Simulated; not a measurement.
# Re4Au: from a guess to a relaxed structure, part 4 of 4

Where does this trial cell of Re4Au go when cell and atoms are let free?

DFT PBE, scalar-relativistic, plane waves, PAW.

**6. Changing settings: mp_grid.shift [0.5, 0.5, 0.5]**

input.yaml reads:

```yaml
crystal:
  lattice:
    - [4.526117931, 0.0, 0.0]
    - [-2.2630589655, 3.9197331087, 0.0]
    - [0.0, 0.0, 5.0520962039]
  atoms:
    - { symbol: Re, position: [0.3333333333, 0.6666666667, 0.2731386044] }
    - { symbol: Re, position: [0.3333333333, 0.6666666667, 0.7268613956] }
    - { symbol: Re, position: [0.6666666667, 0.3333333333, 0.7268613956] }
    - { symbol: Re, position: [0.6666666667, 0.3333333333, 0.2731386044] }
    - { symbol: Au, position: [0.0, 0.0, 0.0] }
basis:
  ecutwfc: 420
kpoints:
  mp_grid: { grid: [12, 12, 8], shift: [0.5, 0.5, 0.5] }
hamiltonian:
  xc: pbe
scf:
  occupations: { method: gaussian, width: 0.1 }
output:
  forces: true
  eigenvalues: true
  stress: true
```

Run with:

```bash
$ dft run input.yaml --threads 1 --pin off --max-ram 2560MiB --backend cpu --events-out ev --progress --plain --runs-dir out
```

The log of the run (excerpt; [...] marks lines left out):

```text
Warning: crystal.symmetry: narrowed to the stabiliser of the k-point mesh — unitary ops 24 → 8; excluded 16 operations that carry a point of the 12×12×8 mesh (shift [0.5, 0.5, 0.5]) off the mesh (the run samples exactly the mesh kpoints.mp_grid names, as under crystal.symmetry.detect: [...]
Warning: RAYON_NUM_THREADS=1 ignored (pool sized by the plan → 1); use --threads N
[...]
Pseudopotentials: kind: paw
Pseudopotential: Re, paw, valence charge 15, recommended cutoff 420 eV (normal), Re.paw
Pseudopotential: Au, paw, valence charge 19, recommended cutoff 420 eV (normal), Au.paw
[...]
Entropy (-TS):   -0.014751 eV (-2.950 meV/atom)
Fermi energy:    19.273065 eV
[...]
--- Forces (eV/Å), atoms counted from 1 ---
  atom   1  Re    -0.00595382     0.00343744    -0.02306081
  atom   2  Re    -0.00595382     0.00343744     0.02306081
  atom   3  Re     0.00595382    -0.00343744     0.02306081
  atom   4  Re     0.00595382    -0.00343744    -0.02306081
  atom   5  Au     0.00000000    -0.00000000     0.00000000
[...]
--- Stress (GPa, compression-positive) ---
        0.108950      -0.006287      -0.000000
       -0.006287       0.101690      -0.000000
       -0.000000      -0.000000      -0.353109
  P = ⅓ Tr σ = -0.0475 GPa (-0.475 kbar)
--- Band table (eV; the first three rows and the last of 168) ---
[...]
```

Run time: 31 s. Hardware: 1 thread of Intel Xeon Platinum 8259CL at 2.50GHz (Skylake/Cascade Lake), shared host; peak memory 0.73 GiB.

| run | ending | energy change | pressure (GPa) | gap (eV) | force (eV/Å) | cycles | time |
| --- | --- | --- | --- | --- | --- | --- | --- |
| step 5 | converged | 0 | 0.0 | 0.00 | 0.00 | - | 2 min |
| variant | converged | -4.1 meV/atom | 0.0 | 0.00 | 0.02 | 8 | 31 s |

Changing the k-point mesh moves the energy by -4.1 meV/atom, and the largest force goes from 0.00 to 0.02 eV/Å. Sampling errors of the energy have no fixed sign.

**7. Summary of results**

This closing draws on all 4 parts. Changes of volume or cell count from the first structure of part 1.

| quantity | value |
| --- | --- |
| symmetry at the end (tolerance 0.05 Å) | space group P6/mmm (No. 191) |
| conventional cell | a = 4.526 Å, b = 4.526 Å, c = 5.052 Å, α = 90.00°, β = 90.00°, γ = 120.00° |
| volume | 17.93 Å³/atom |
| energy over the elements | +0.77 eV/atom |
| gap on the mesh | none (metal) |

What this shows: The space group P6/mmm (No. 191) is kept, and the volume per atom grows by 63.4 % from the first guess. The formation energy is positive, so the separate elements lie lower. No finished test with a distortion of lower symmetry is shown, so the end may be a saddle point. The runs treat Au, Re without spin-orbit coupling. Where forces pass 15 eV/Å atoms stand far too close, the PAW spheres overlap strongly and those numbers are rough. Other magnetic orders were not searched.
